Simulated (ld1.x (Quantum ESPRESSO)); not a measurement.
# Pseudopotential generation for Fe: RRKJ, LDA (PW92)

Do these settings give a usable potential? It is generated, then checked for transferability, scattering, ghosts and hardness.

Method: ld1.x (Quantum ESPRESSO) 7.5, LDA (PW92), scalar-relativistic.

**1. Starting point**

Typed settings, in words:

- element: iron (Fe, Z = 26)
- type: norm-conserving RRKJ (Kleinman–Bylander form)
- frozen core: [Ar]
- valence charge: 8
- reference configuration: 3d6 4s2 4p0
- partial waves: 4p (bound, empty): rc 2.40 bohr; 3d (bound): rc 0.85 bohr; 4s (bound): rc 2.55 bohr
- local potential: the s channel
- core correction: a·sin(br)/r model core inside 0.85 bohr

The outer shells as boxes (Hund's rule for the drawing; the calculation is spin-unpolarised):

```
[Ar] core
3d [↑↓][↑ ][↑ ][↑ ][↑ ]
4s [↑↓]
4p [  ][  ][  ]
```

The nodes and maxima of the atom's own shells, from an earlier all-electron run, set the scale for the radii.

All-electron outer shells of the reference configuration (LDA (PW92), scalar-relativistic, ld1.x):

```
shell  level (eV)  outermost node (bohr)  outermost maximum (bohr)
   3s      -93.51                   0.33                      0.70
   3p      -59.93                   0.30                      0.72
   3d       -7.75                      –                      0.71
   4s       -5.48                   1.01                      2.38
   4p       -1.43                   1.10                      3.29
```

**2. Generating the potential**

Fe.in

```
 &input
   title='Fe', zed=26., rel=1, dft='PW', iswitch=3,
   config='[Ar] 3d6 4s2 4p0',
   nld=3, rlderiv=2.75, eminld=-3.0, emaxld=5.0, deld=0.02
 /
 &inputp
   pseudotype=2, tm=.false., rho0=0.005, lloc=0,
   nlcc=.true., rcore=0.85,
   file_pseudopw='Fe.UPF', file_wfcaegen='ae.wfc', file_wfcncgen='nc.wfc', file_beta='beta', file_chi='chi'
 /
3
4P  2  1   0.00   0.00  2.40  2.40  0.0
3D  3  2   6.00   0.00  0.85  0.85  0.0
4S  1  0   2.00   0.00  2.55  2.55  0.0
 &test
   configts(1)='3d6 4s2 4p0'
 /
```

On the command line:

```
$ ld1.x < Fe.in > Fe.out
```

Output in Fe.out (without the banner and most projector matrices):

```text
     Program LD1 v.7.5
     --------------------------- All-electron run ----------------------------

     Fe
     scalar relativistic calculation

     atomic number is 26.00
     dft =PW   lsd =0 sic =0 latt =0  beta=0.20 tr2=1.0E-14
     Exchange-correlation= PW
                           (   1   4   0   0   0   0   0)
     mesh =1191 r(mesh) = 101.18024 a.u. xmin = -7.00 dx = 0.01250
     1 Ry =  13.60569312 eV, c = 137.03599908

     n l     nl                  e(Ry)          e(Ha)          e(eV)
     1 0     1S 1( 2.00)      -513.2605      -256.6303     -6983.2652
     2 0     2S 1( 2.00)       -60.1138       -30.0569      -817.8904
     2 1     2P 1( 6.00)       -51.3013       -25.6506      -697.9892
     3 0     3S 1( 2.00)        -6.8732        -3.4366       -93.5146
     3 1     3P 1( 6.00)        -4.4048        -2.2024       -59.9300
     3 2     3D 1( 6.00)        -0.5698        -0.2849        -7.7526
     4 0     4S 1( 2.00)        -0.4029        -0.2015        -5.4821
     4 1     4P 1( 0.00)        -0.1052        -0.0526        -1.4310

     final scf error:  5.1E-15 reached in  33 iterations

     Etot =   -2540.377840 Ry,   -1270.188920 Ha,  -34563.601314 eV

     Ekin =    2569.555480 Ry,    1284.777740 Ha,   34960.583322 eV
     Encl =   -6079.346568 Ry,   -3039.673284 Ha,  -82713.723791 eV
     Eh   =    1075.891391 Ry,     537.945695 Ha,   14638.248093 eV
     Exc  =    -106.478143 Ry,     -53.239072 Ha,   -1448.708939 eV

     normalization and overlap integrals

     s(1S/1S) =  1.000000  <r> =   0.0586  <r2> =    0.0046  r(max) =   0.0385
     s(2S/2S) =  1.000000  <r> =   0.2676  <r2> =    0.0845  r(max) =   0.2241
     s(2P/2P) =  1.000000  <r> =   0.2358  <r2> =    0.0684  r(max) =   0.1790
     s(3S/3S) =  1.000000  <r> =   0.8122  <r2> =    0.7625  r(max) =   0.6990
     s(3P/3P) =  1.000000  <r> =   0.8587  <r2> =    0.8715  r(max) =   0.7167
     s(3D/3D) =  1.000000  <r> =   1.1405  <r2> =    1.7623  r(max) =   0.7078
     s(4S/4S) =  1.000000  <r> =   2.9638  <r2> =   10.2297  r(max) =   2.3795
     s(4P/4P) =  1.000000  <r> =   4.3300  <r2> =   22.5228  r(max) =   3.2933

     ------------------------ End of All-electron run ------------------------

     --------------------- Generating NC pseudopotential ---------------------

      Generating local pot.: lloc=0, matching radius rcloc =   2.5500

      Computing core charge for nlcc:

       r > 0.85 : true rho core
       r < 0.85 : rho core = a sin(br)/r    a=  16.36  b=   2.77

      Integrated core pseudo-charge :   8.60

      Wfc   4P  rcut= 2.380  Estimated cut-off energy=       30.06 Ry
      This function has    0 nodes for 0 < r <    2.380

      Wfc   3D  rcut= 0.854  Estimated cut-off energy=      316.63 Ry
      This function has    0 nodes for 0 < r <    0.854

     ------------------- End of pseudopotential generation -------------------

     [... the all-electron block is printed once more ...]


     Computing logarithmic derivative in   2.74745
     Computing logarithmic derivative in   2.74745
     Computing the partial wave expansion
       no projector for channel:   0
     R is outside the sphere for l=    1 j= 0.00
     R is outside the sphere for l=    2 j= 0.00

     ---------------------- Testing the pseudopotential ----------------------

     Fe
     scalar relativistic calculation

     atomic number is 26.00   valence charge is  8.00
     dft =PW   lsd =0 sic =0 latt =0  beta=0.20 tr2=1.0E-14
     mesh =1191 r(mesh) = 101.18024 xmin = -7.00 dx = 0.01250

     n l     nl             e AE (Ry)        e PS (Ry)    De AE-PS (Ry)
     3 2     3D   1( 6.00)       -0.56980       -0.56980        0.00000
     1 0     4S   1( 2.00)       -0.40293       -0.40293        0.00000
     2 1     4P   1( 0.00)       -0.10518       -0.10518       -0.00000

     eps = 2.7E-15  iter = 12

     Etot =   -2540.377840 Ry,   -1270.188920 Ha,  -34563.601314 eV
     Etotps =   -57.688372 Ry,     -28.844186 Ha,    -784.890285 eV

     Ekin =      79.721724 Ry,      39.860862 Ha,    1084.669308 eV
     Encl =     -63.453071 Ry,     -31.726535 Ha,    -863.323008 eV
     Ehrt =      40.125079 Ry,      20.062540 Ha,     545.929513 eV
     Ecxc =     -26.981869 Ry,     -13.490934 Ha,    -367.107029 eV
     (Ecc =     -14.460208 Ry,      -7.230104 Ha,    -196.741146 eV)
     Epseu=     -87.100235 Ry,     -43.550118 Ha,   -1185.059069 eV

     ---------------------- End of pseudopotential test ----------------------
```

Wall time 2.8 s (1 thread of Neoverse-V1, shared host). This counts the later configuration tests of the new file too.

All-electron and pseudo partial waves u(r) = r·R(r), from the program's wave files:

| r (bohr) | 4s AE | 4s PS |
| --- | --- | --- |
| 0.128 | 0.1256 | 0.0195 |
| 0.255 | 0.1056 | 0.0397 |
| 0.382 | -0.1049 | 0.0613 |
| 0.510 | -0.2477 | 0.0855 |
| 0.638 | -0.2735 | 0.1131 |
| 0.765 | -0.2140 | 0.1444 |
| 0.893 | -0.1079 | 0.1810 |
| 1.020 | 0.0141 | 0.2226 |
| 1.148 | 0.1361 | 0.2700 |
| 1.275 | 0.2470 | 0.3217 |
| 1.402 | 0.3433 | 0.3766 |
| 1.530 | 0.4244 | 0.4327 |
| 1.658 | 0.4898 | 0.4862 |
| 1.785 | 0.5402 | 0.5336 |
| 1.912 | 0.5778 | 0.5724 |
| 2.040 | 0.6044 | 0.6014 |
| 2.168 | 0.6211 | 0.6201 |
| 2.295 | 0.6296 | 0.6294 |
| 2.422 | 0.6311 | 0.6311 |
| 2.550 | 0.6270 | 0.6270 |
| 2.678 | 0.6181 | 0.6181 |
| 2.805 | 0.6056 | 0.6056 |
| 2.932 | 0.5900 | 0.5900 |
| 3.060 | 0.5720 | 0.5720 |
| 3.188 | 0.5522 | 0.5522 |
| 3.315 | 0.5313 | 0.5313 |

**3. Configuration tests**

Fe.test.in

```
 &input
   title='Fe', zed=26., rel=1, dft='PW', iswitch=2,
   config='[Ar] 3d6 4s2 4p0'
 /
 &test
   file_pseudo='Fe.UPF', nconf=10,
   configts(1)='3d6 4s2 4p0',
   configts(2)='3d6 4s1 4p0',
   configts(3)='3d6 4s0 4p0',
   configts(4)='3d5 4s0 4p0',
   configts(5)='3d6 4s0 4p1',
   configts(6)='3d7 4s1 4p0',
   configts(7)='3d6.5 4s1.5 4p0',
   configts(8)='3d6 4s0 4p2',
   configts(9)='3d6 4s2 4p0', lsdts(9)=1,
   configts(10)='3d6 4s1 4p0', lsdts(10)=1
 /
```

On the command line:

```
$ ld1.x < Fe.test.in > Fe.test.out
```

Fe.test.out, the pseudopotential blocks, each with the warnings that came before it:

```text
     ---------------------- Testing the pseudopotential ----------------------

     Fe
     scalar relativistic calculation

     atomic number is 26.00   valence charge is  8.00
     dft =PW   lsd =0 sic =0 latt =0  beta=0.20 tr2=1.0E-14
     mesh =1191 r(mesh) = 101.18024 xmin = -7.00 dx = 0.01250

     n l     nl             e AE (Ry)        e PS (Ry)    De AE-PS (Ry)
     3 2     3D   1( 6.00)       -0.56980       -0.56980        0.00000
     1 0     4S   1( 2.00)       -0.40293       -0.40293        0.00000
     2 1     4P   1( 0.00)       -0.10518       -0.10518       -0.00000

     eps = 6.7E-15  iter = 15

     Etot =   -2540.377841 Ry,   -1270.188920 Ha,  -34563.601314 eV
     Etotps =   -57.688372 Ry,     -28.844186 Ha,    -784.890280 eV

     Ekin =      79.721723 Ry,      39.860862 Ha,    1084.669304 eV
     Encl =     -63.453071 Ry,     -31.726535 Ha,    -863.323010 eV
     Ehrt =      40.125079 Ry,      20.062540 Ha,     545.929513 eV
     Ecxc =     -26.981869 Ry,     -13.490934 Ha,    -367.107028 eV
     (Ecc =     -14.460208 Ry,      -7.230104 Ha,    -196.741146 eV)
     Epseu=     -87.100234 Ry,     -43.550117 Ha,   -1185.059058 eV

     ---------------------- End of pseudopotential test ----------------------

     ---------------------- Testing the pseudopotential ----------------------

     Fe
     [...]
     n l     nl             e AE (Ry)        e PS (Ry)    De AE-PS (Ry)
     3 2     3D   1( 6.00)       -1.19609       -1.19148       -0.00461
     1 0     4S   1( 1.00)       -0.92806       -0.92936        0.00130
     2 1     4P   1( 0.00)       -0.55426       -0.55506        0.00080

     eps = 6.9E-15  iter = 22

     Etot =   -2539.718263 Ry,   -1269.859131 Ha,  -34554.627305 eV
     Etotps =   -57.028247 Ry,     -28.514123 Ha,    -775.908826 eV
     dEtot_ae =       0.659578 Ry
     dEtot_ps =       0.660125 Ry,   Delta E=      -0.000547 Ry

     [...]
     ---------------------- End of pseudopotential test ----------------------

     ---------------------- Testing the pseudopotential ----------------------

     Fe
     [...]
     n l     nl             e AE (Ry)        e PS (Ry)    De AE-PS (Ry)
     3 2     3D   1( 6.00)       -1.91355       -1.90681       -0.00674  !
     1 0     4S   1( 0.00)       -1.49630       -1.50302        0.00672  !
     2 1     4P   1( 0.00)       -1.05230       -1.05719        0.00490

     eps = 3.9E-16  iter =  9

     Etot =   -2538.506608 Ry,   -1269.253304 Ha,  -34538.141892 eV
     Etotps =   -55.813135 Ry,     -27.906568 Ha,    -759.376390 eV
     dEtot_ae =       1.871233 Ry
     dEtot_ps =       1.875236 Ry,   Delta E=      -0.004003 Ry

     [...]
     ---------------------- End of pseudopotential test ----------------------

     Warning: n=3, l=2 expected 0 nodes, found 1
     ---------------------- Testing the pseudopotential ----------------------

     Fe
     [...]
     n l     nl             e AE (Ry)        e PS (Ry)    De AE-PS (Ry)
     3 2     3D   1( 5.00)       -3.19850       -3.28727        0.08877  !
     1 0     4S   1( 0.00)       -2.30262       -2.32424        0.02162  !
     2 1     4P   1( 0.00)       -1.76739       -1.76711       -0.00028

     eps = 1.2E-16  iter =  9

     Etot =   -2535.968450 Ry,   -1267.984225 Ha,  -34503.608501 eV
     Etotps =   -53.238665 Ry,     -26.619333 Ha,    -724.348945 eV
     dEtot_ae =       4.409390 Ry
     dEtot_ps =       4.449706 Ry,   Delta E=      -0.040316 Ry

     [...]
     ---------------------- End of pseudopotential test ----------------------

     ---------------------- Testing the pseudopotential ----------------------

     Fe
     [...]
     n l     nl             e AE (Ry)        e PS (Ry)    De AE-PS (Ry)
     3 2     3D   1( 6.00)       -1.29894       -1.29804       -0.00090
     1 0     4S   1( 0.00)       -0.99264       -0.99507        0.00243
     2 1     4P   1( 1.00)       -0.61105       -0.61210        0.00105

     eps = 7.2E-15  iter = 16

     Etot =   -2539.341013 Ry,   -1269.670506 Ha,  -34549.494554 eV
     Etotps =   -56.650060 Ry,     -28.325030 Ha,    -770.763329 eV
     dEtot_ae =       1.036828 Ry
     dEtot_ps =       1.038312 Ry,   Delta E=      -0.001484 Ry

     [...]
     ---------------------- End of pseudopotential test ----------------------

     ---------------------- Testing the pseudopotential ----------------------

     Fe
     [...]
     n l     nl             e AE (Ry)        e PS (Ry)    De AE-PS (Ry)
     3 2     3D   1( 7.00)       -0.29854       -0.27621       -0.02233  !
     1 0     4S   1( 1.00)       -0.32845       -0.33741        0.00896  !
     2 1     4P   1( 0.00)       -0.07062       -0.07586        0.00525  !

     eps = 7.1E-15  iter = 12

     Etot =   -2540.439289 Ry,   -1270.219644 Ha,  -34564.437358 eV
     Etotps =   -57.730713 Ry,     -28.865357 Ha,    -785.466368 eV
     dEtot_ae =      -0.061448 Ry
     dEtot_ps =      -0.042342 Ry,   Delta E=      -0.019106 Ry

     [...]
     ---------------------- End of pseudopotential test ----------------------

     ---------------------- Testing the pseudopotential ----------------------

     Fe
     [...]
     n l     nl             e AE (Ry)        e PS (Ry)    De AE-PS (Ry)
     3 2     3D   1( 6.50)       -0.42119       -0.40381       -0.01738  !
     1 0     4S   1( 1.50)       -0.36336       -0.36675        0.00338
     2 1     4P   1( 0.00)       -0.08670       -0.08890        0.00220

     eps = 2.3E-15  iter = 14

     Etot =   -2540.433165 Ry,   -1270.216583 Ha,  -34564.354045 eV
     Etotps =   -57.738020 Ry,     -28.869010 Ha,    -785.565782 eV
     dEtot_ae =      -0.055325 Ry
     dEtot_ps =      -0.049648 Ry,   Delta E=      -0.005676 Ry

     [...]
     ---------------------- End of pseudopotential test ----------------------

     ---------------------- Testing the pseudopotential ----------------------

     Fe
     [...]
     n l     nl             e AE (Ry)        e PS (Ry)    De AE-PS (Ry)
     3 2     3D   1( 6.00)       -0.79818       -0.80045        0.00228
     1 0     4S   1( 0.00)       -0.54579       -0.54697        0.00118
     2 1     4P   1( 2.00)       -0.21102       -0.21112        0.00009

     eps = 9.3E-15  iter = 17

     Etot =   -2539.744972 Ry,   -1269.872486 Ha,  -34554.990703 eV
     Etotps =   -57.054522 Ry,     -28.527261 Ha,    -776.266311 eV
     dEtot_ae =       0.632868 Ry
     dEtot_ps =       0.633850 Ry,   Delta E=      -0.000982 Ry

     [...]
     ---------------------- End of pseudopotential test ----------------------

     ---------------------- Testing the pseudopotential ----------------------

     Fe
     [...]
     n l     nl             e AE (Ry)        e PS (Ry)    De AE-PS (Ry)
     3 2     3D   1( 5.00)       -0.66617       -0.67166        0.00549  !
     1 0     4S   1( 1.00)       -0.42754       -0.42755        0.00001
     2 1     4P   1( 0.00)       -0.11541       -0.11497       -0.00044
     3 2     3D   2( 1.00)       -0.40871       -0.39367       -0.01504  !
     1 0     4S   2( 1.00)       -0.37113       -0.37177        0.00065
     2 1     4P   2( 0.00)       -0.09483       -0.09578        0.00096

     eps = 3.6E-16  iter = 16

     Etot =   -2540.636027 Ry,   -1270.318013 Ha,  -34567.114115 eV
     Etotps =   -57.967090 Ry,     -28.983545 Ha,    -788.682433 eV
     dEtot_ae =      -0.258186 Ry
     dEtot_ps =      -0.278718 Ry,   Delta E=       0.020532 Ry

     [...]
     ---------------------- End of pseudopotential test ----------------------

     ---------------------- Testing the pseudopotential ----------------------

     Fe
     [...]
     n l     nl             e AE (Ry)        e PS (Ry)    De AE-PS (Ry)
     3 2     3D   1( 5.00)       -1.29225       -1.29309        0.00084
     1 0     4S   1( 1.00)       -0.97723       -0.97815        0.00092
     2 1     4P   1( 0.00)       -0.58912       -0.58920        0.00008
     3 2     3D   2( 1.00)       -1.00908       -0.98951       -0.01957  !
     1 0     4S   2( 0.00)       -0.82964       -0.83121        0.00158
     2 1     4P   2( 0.00)       -0.48308       -0.48494        0.00186

     eps = 3.9E-15  iter = 14

     Etot =   -2540.036143 Ry,   -1270.018071 Ha,  -34558.952278 eV
     Etotps =   -57.366241 Ry,     -28.683120 Ha,    -780.507469 eV
     dEtot_ae =       0.341698 Ry
     dEtot_ps =       0.322131 Ry,   Delta E=       0.019567 Ry

     [...]
     ---------------------- End of pseudopotential test ----------------------
```

Energies count from the reference configuration 3d6 4s2 4p0; the error is all-electron less pseudo. Spin-polarised rows fill open shells by Hund's rule and count from the unpolarised reference. A star marks tests that logged a warning. The frozen-core shift comes from a second all-electron run, not shown, with the core orbitals held at their reference shape; it is that run's ΔE less the relaxed one.

| valence configuration | charge | ΔE all-electron (eV) | error AE − PS (meV) | frozen-core shift (meV) |
| --- | --- | --- | --- | --- |
| 3d6 4s1 4p0 | +1 | 8.974 | -7.4 | +1.9 |
| 3d6 4s0 4p0 | +2 | 25.459 | -54 | +9.0 |
| 3d5 4s0 4p0 * | +3 | 59.993 | -549 | +286 |
| 3d6 4s0 4p1 | +1 | 14.107 | -20 | +3.6 |
| 3d7 4s1 4p0 | 0 | -0.836 | -260 | +70 |
| 3d6.5 4s1.5 4p0 | 0 | -0.753 | -77 | +23 |
| 3d6 4s0 4p2 | 0 | 8.611 | -13 | +2.0 |
| 3d6 4s2 4p0 (spin-polarised) | 0 | -3.513 | +279 | +17 |
| 3d6 4s1 4p0 (spin-polarised) | +1 | 4.649 | +266 | +15 |

**4. Does it scatter like the atom?**

Taken from the files of the generation run. The phase is arctan(r·u′/u) with u = r·R, unwrapped, with energies in Ry. A pole is an energy at which the radial function vanishes at the test radius. The pseudo phase is shifted by a multiple of π to meet the all-electron one at the reference energy. Levels narrower than the energy grid can be missing from the poles. The last column is the largest difference on the grid between −1 and +1 Ry.

```tsv
channel	radius (bohr)	reference (Ry)	poles AE	poles PS	window around the reference with phases within 0.05 rad (Ry)	largest difference near zero (rad)
s	2.75	-0.40	1.11	1.02	below 2.1	0.011
p	2.75	-0.11	2.03	2.00	below 4.6	0.003
d	2.75	-0.57	-0.47, 3.65	-0.47, 4.90	below 0.5	0.122
```

Phases (rad) along the scan:

| E (Ry) | d AE | d PS | s AE | s PS |
| --- | --- | --- | --- | --- |
| -3.00 | 1.365 | 1.365 | 1.323 | 1.321 |
| -2.52 | 1.347 | 1.347 | 1.288 | 1.287 |
| -2.04 | 1.321 | 1.323 | 1.236 | 1.234 |
| -1.56 | 1.282 | 1.285 | 1.144 | 1.141 |
| -1.08 | 1.198 | 1.203 | 0.933 | 0.929 |
| -0.60 | -0.758 | -0.756 | 0.191 | 0.190 |
| -0.12 | -1.838 | -1.824 | -1.014 | -1.016 |
| 0.36 | -1.998 | -1.961 | -1.383 | -1.389 |
| 0.84 | -2.271 | -2.150 | -1.523 | -1.534 |
| 1.32 | -3.059 | -2.580 | -1.603 | -1.621 |
| 1.80 | -4.070 | -3.519 | -1.665 | -1.698 |
| 2.28 | -4.430 | -4.170 | -1.725 | -1.794 |
| 2.76 | -4.578 | -4.421 | -1.800 | -1.979 |
| 3.24 | -4.661 | -4.541 | -1.917 | -2.669 |
| 3.72 | -4.720 | -4.612 | -2.164 | -4.109 |
| 4.20 | -4.770 | -4.661 | -2.911 | -4.471 |
| 4.68 | -4.820 | -4.698 | -3.964 | -4.595 |

**5. Plane-wave convergence, by spherical Bessel functions**

A separate test, outside the generator: the pseudo-atom's Hamiltonian at the reference potential is diagonalised in spherical Bessel functions j_l(qr) that vanish at 20 bohr, with q² up to the cutoff.

All-electron valence levels (Ry): 4p -0.1052, 3d -0.5698, 4s -0.4029. The lowest levels of each channel (Ry) by cutoff; the last column sums, over occupied levels, occupation times the distance from the level at 400 Ry. A positive value at high cutoff is not a bound level.

| cutoff (Ry) | p #1 | d #1 | s #1 | f #1 | Σ f·Δε (mRy) |
| --- | --- | --- | --- | --- | --- |
| 8 | -0.1036 | 0.0605 | -0.4005 | 0.1125 | 3787.0 |
| 15 | -0.1051 | 0.0605 | -0.4016 | 0.1125 | 3784.8 |
| 25 | -0.1052 | 0.0604 | -0.4028 | 0.1125 | 3781.9 |
| 40 | -0.1052 | 0.0601 | -0.4029 | 0.1125 | 3779.8 |
| 55 | -0.1052 | 0.0594 | -0.4029 | 0.1125 | 3775.9 |
| 70 | -0.1052 | 0.0570 | -0.4029 | 0.1125 | 3761.2 |
| 100 | -0.1052 | -0.1832 | -0.4029 | 0.1125 | 2319.9 |
| 140 | -0.1052 | -0.5019 | -0.4029 | 0.1125 | 407.7 |
| 200 | -0.1052 | -0.5686 | -0.4029 | 0.1125 | 7.9 |
| 230 | -0.1052 | -0.5698 | -0.4029 | 0.1125 | 0.7 |
| 300 | -0.1052 | -0.5699 | -0.4029 | 0.1125 | 0.1 |
| 400 | -0.1052 | -0.5699 | -0.4029 | 0.1125 | 0.0 |

The sum stays within 10 mRy from 200 Ry and within 1 mRy from 230 Ry. The sum leaves out empty levels, which can need more. Ghost test: no level below the all-electron spectrum of its channel (p, d, s, f tested).

**6. Outcome**

```
                                                quantity                                                   value
               cutoffs for 10 and 1 mRy, occupied levels                                       200 Ry and 230 Ry
                                            bound ghosts                                              none found
         largest test error (AE − PS), unpolarised tests  -549 meV, for 3d5 4s0 4p0 (this test logged a warning)
largest phase difference near zero energy, channels read                                               0.122 rad
```

What this shows: The worst unpolarised test, 3d5 4s0 4p0, is off by 549 meV on 60.0 eV; by total energies transferability rates as poor. That test lies far up in energy; among those under 40 eV, nearer to bonding, the largest error is 260 meV. By its cutoff, 200 Ry for the looser tolerance, it is very hard. The slowest occupied level is 3d: taken alone it needs 230 Ry to come within 1 mRy, against 18 Ry for 4s. The Bessel-basis test finds no level below the valence levels. Near zero energy the largest phase difference among the channels read is 0.12 rad, in the d channel. All of this concerns the isolated atom, not yet a solid.
